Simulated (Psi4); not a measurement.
**GeH3 (SMILES [GeH3]) at UB3LYP/6-31G(d) (Cartesian functions)**

What is the energy change on altering one bond length of GeH3 at UB3LYP/6-31G* (Cartesian functions)? 

The results are computed with Psi4 1.11.

### Step 1. Starting point

GeH3: 4 atoms, total charge 0, spin state doublet. SMILES: `[GeH3]`. The shape is that of a PBE0-D4/def2-TZVP optimisation.

Bond lengths: Ge1–H2 1.539 Å, Ge1–H3 1.539 Å, Ge1–H4 1.539 Å. Angles: H2–Ge1–H3 111.1°, H2–Ge1–H4 111.1°, H3–Ge1–H4 111.1°.

### Step 2. The energy at UB3LYP/6-31G(d) (Cartesian functions)

Contents of input.dat:

```
memory 2200 MB

molecule geom {
  0 2
  Ge     0.214600    -0.125900    -0.249400
  H      1.055000     0.109600     1.018300
  H     -0.882800    -1.175900    -0.000100
  H     -0.386800     1.192200    -0.768800
  units angstrom
  symmetry c1
  no_reorient
  no_com
}

set reference uks
set puream false
set e_convergence 1e-09
set d_convergence 1e-08
set scf_type pk
set dft_radial_points 99
set dft_spherical_points 590
set maxiter 100

e, wfn = energy('b3lyp/6-31G*', return_wfn=True)
oeprop(wfn, 'DIPOLE', 'MULLIKEN_CHARGES', 'MAYER_INDICES')
print_variables()
```

Started as:

```bash
$ psi4 -i input.dat -o output.dat -n 1
```

output.dat:

```text
[...]
  Running in c1 symmetry.
[...]
  Nuclear repulsion =   33.632092845179443
[...]
  Multiplicity = 2
[...]
  Nalpha       = 18
  Nbeta        = 17
[...]
    Number of basis functions: 41
[...]
   @UKS iter   1: -2076.96169580095329   -1.83746e+00   7.04315e-02 DIIS/ADIIS
[...]
   @UKS iter  11: -2078.51286452448358    1.81899e-12   2.46884e-09 DIIS
[...]
   @S^2 Observed:                7.510027180E-01
[...]
    Orbital Energies [Eh]
    ---------------------
    Alpha Occupied:
       1A   -398.757932     2A    -49.815716     3A    -44.341592
       4A    -44.339512     5A    -44.339512     6A     -6.239261
       7A     -4.412538     8A     -4.408076     9A     -4.408076
      10A     -1.213746    11A     -1.213353    12A     -1.213353
      13A     -1.210045    14A     -1.210045    15A     -0.559376
      16A     -0.354088    17A     -0.354086    18A     -0.218199
    Alpha Virtual:
      19A      0.047857    20A      0.056264    21A      0.056265
      22A      0.107418    23A      0.173813    24A      0.173815
      25A      0.184020    26A      0.425940    27A      0.425940
[...]
  @UKS Final Energy: -2078.51286452448358
   => Energetics <=
    Nuclear Repulsion Energy =             33.6320928451794430
    One-Electron Energy =               -2962.0788203088900445
    Two-Electron Energy =                 914.3656353618073354
    DFT Exchange-Correlation Energy =     -64.4317724225804085
    Empirical Dispersion Energy =           0.0000000000000000
    VV10 Nonlocal Energy =                  0.0000000000000000
    Total Energy =                      -2078.5128645244835752
  UHF NO Occupations:
  HONO-2 :   16  A 1.9999442
  HONO-1 :   17  A 1.9996149
[...]
 Multipole Moments:
 ------------------------------------------------------------------------------------
     Multipole            Electronic (a.u.)      Nuclear  (a.u.)        Total (a.u.)
 ------------------------------------------------------------------------------------
 L = 1.  Multiply by 2.5417464519 to convert [e a0] to [Debye]
 Dipole X            :        -12.5891321           12.5715920           -0.0175401
 Dipole Y            :          7.3857242           -7.3754121            0.0103121
 Dipole Z            :         14.6306368          -14.6102286            0.0204082
 Magnitude           :                                                    0.0288182
[...]
  Mulliken Charges: (a.u.)
   Center  Symbol    Alpha    Beta     Spin     Total
       1    GE    16.53211 15.59909  0.93303 -0.13120
       2     H     0.48929  0.46697  0.02232  0.04374
       3     H     0.48930  0.46697  0.02233  0.04373
       4     H     0.48929  0.46697  0.02232  0.04374
   Total alpha = 18.00000, Total beta = 17.00000, Total charge = -0.00000
  Mayer Bond Indices:
  Total Bond Index:
  Irrep: 1 Size: 4 x 4
[...]
```

It took 5.4 s on 1 thread of Intel Xeon 6975P-C (Granite Rapids), shared host; peak memory 0.46 GiB.

### Step 3. The distorted shape, same level

Contents of geh3_ase.py:

```python
import numpy as np
from ase.calculators.psi4 import Psi4
from ase import Atoms

a = Atoms(['Ge', 'H', 'H', 'H'], positions=[
    [0.304821, -0.323639, -0.171480],
    [1.145221, -0.088139, 1.096220],
    [-0.792579, -1.373639, 0.077820],
    [-0.386800, 1.192200, -0.768800],
])
calc = Psi4(atoms=a, method='b3lyp', basis='6-31G*', memory='2200MB', num_threads=1, charge=0, multiplicity=2, label='geh3', reference='uks')
calc.psi4.set_options({'puream': False, 'e_convergence': 1e-09, 'd_convergence': 1e-08, 'scf_type': 'pk', 'dft_radial_points': 99, 'dft_spherical_points': 590, 'maxiter': 100})
a.calc = calc

print(f'energy: {a.get_potential_energy():.6f} eV')
```

Started as:

```bash
$ python geh3_ase.py
```

geh3.dat:

```text
[...]
  Running in c1 symmetry.
[...]
  Nuclear repulsion =   32.167327844670794
[...]
  Multiplicity = 2
[...]
  Nalpha       = 18
  Nbeta        = 17
[...]
    Number of basis functions: 41
[...]
   @UKS iter   1: -2076.90657942786356   -1.88034e+00   7.06584e-02 ADIIS/DIIS
[...]
   @UKS iter  12: -2078.50247411513556    0.00000e+00   8.12175e-09 DIIS
[...]
   @S^2 Observed:                7.509105813E-01
[...]
    Orbital Energies [Eh]
    ---------------------
    Alpha Occupied:
       1A   -398.765367     2A    -49.822125     3A    -44.348008
       4A    -44.346249     5A    -44.345869     6A     -6.245151
       7A     -4.418328     8A     -4.414063     9A     -4.413694
      10A     -1.219450    11A     -1.218717    12A     -1.218328
      13A     -1.215889    14A     -1.215149    15A     -0.551779
      16A     -0.358405    17A     -0.335281    18A     -0.221136
    Alpha Virtual:
      19A      0.009205    20A      0.053135    21A      0.055833
      22A      0.107455    23A      0.169714    24A      0.171955
      25A      0.181863    26A      0.427533    27A      0.427932
[...]
  @UKS Final Energy: -2078.50247411513556
   => Energetics <=
    Nuclear Repulsion Energy =             32.1673278446707940
    One-Electron Energy =               -2959.0271840367204277
    Two-Electron Energy =                 912.7562097495624585
    DFT Exchange-Correlation Energy =     -64.3988276726486077
    Empirical Dispersion Energy =           0.0000000000000000
    VV10 Nonlocal Energy =                  0.0000000000000000
    Total Energy =                      -2078.5024741151360104
  UHF NO Occupations:
  HONO-2 :   16  A 1.9999577
  HONO-1 :   17  A 1.9996334
[...]
 Multipole Moments:
 ------------------------------------------------------------------------------------
     Multipole            Electronic (a.u.)      Nuclear  (a.u.)        Total (a.u.)
 ------------------------------------------------------------------------------------
 L = 1.  Multiply by 2.5417464519 to convert [e a0] to [Debye]
 Dipole X            :          1.0073091           -0.9708335            0.0364756
 Dipole Y            :         -0.8425100            0.7177612           -0.1247487
 Dipole Z            :         -0.8531068            0.9412148            0.0881081
 Magnitude           :                                                    0.1570215
[...]
```

The script printed:

```text
energy: -56558.933176 eV
```

Run time: 5.7 s. Hardware: 1 thread of Intel Xeon 6975P-C (Granite Rapids), shared host; peak memory 0.49 GiB.

### Step 4. Results

At UB3LYP/6-31G* (Cartesian functions):

| quantity | value |
| --- | --- |
| first shape: total energy | -2078.51286 Eh |
| first shape: dipole moment | 0.07 D |
| first shape: HOMO energy (highest over α and β) | -5.94 eV |
| first shape: LUMO energy (lowest over α and β) | -3.12 eV |
| first shape: ⟨S²⟩ | 0.751 |
| distorted shape: total energy | -2078.50247 Eh |
| distorted shape: dipole moment | 0.40 D |
| distorted shape: HOMO energy (highest over α and β) | -6.02 eV |
| distorted shape: LUMO energy (lowest over α and β) | -3.24 eV |
| distorted shape: ⟨S²⟩ | 0.751 |
| energy change with the Ge1–H4 bond stretched from 1.539 to 1.770 Å | 0.283 eV |

In words: With the Ge1–H4 bond stretched from 1.539 to 1.770 Å the energy rises by 0.28 eV (27.3 kJ/mol). The first shape isn't relaxed at this level, so the change isn't measured from a minimum.
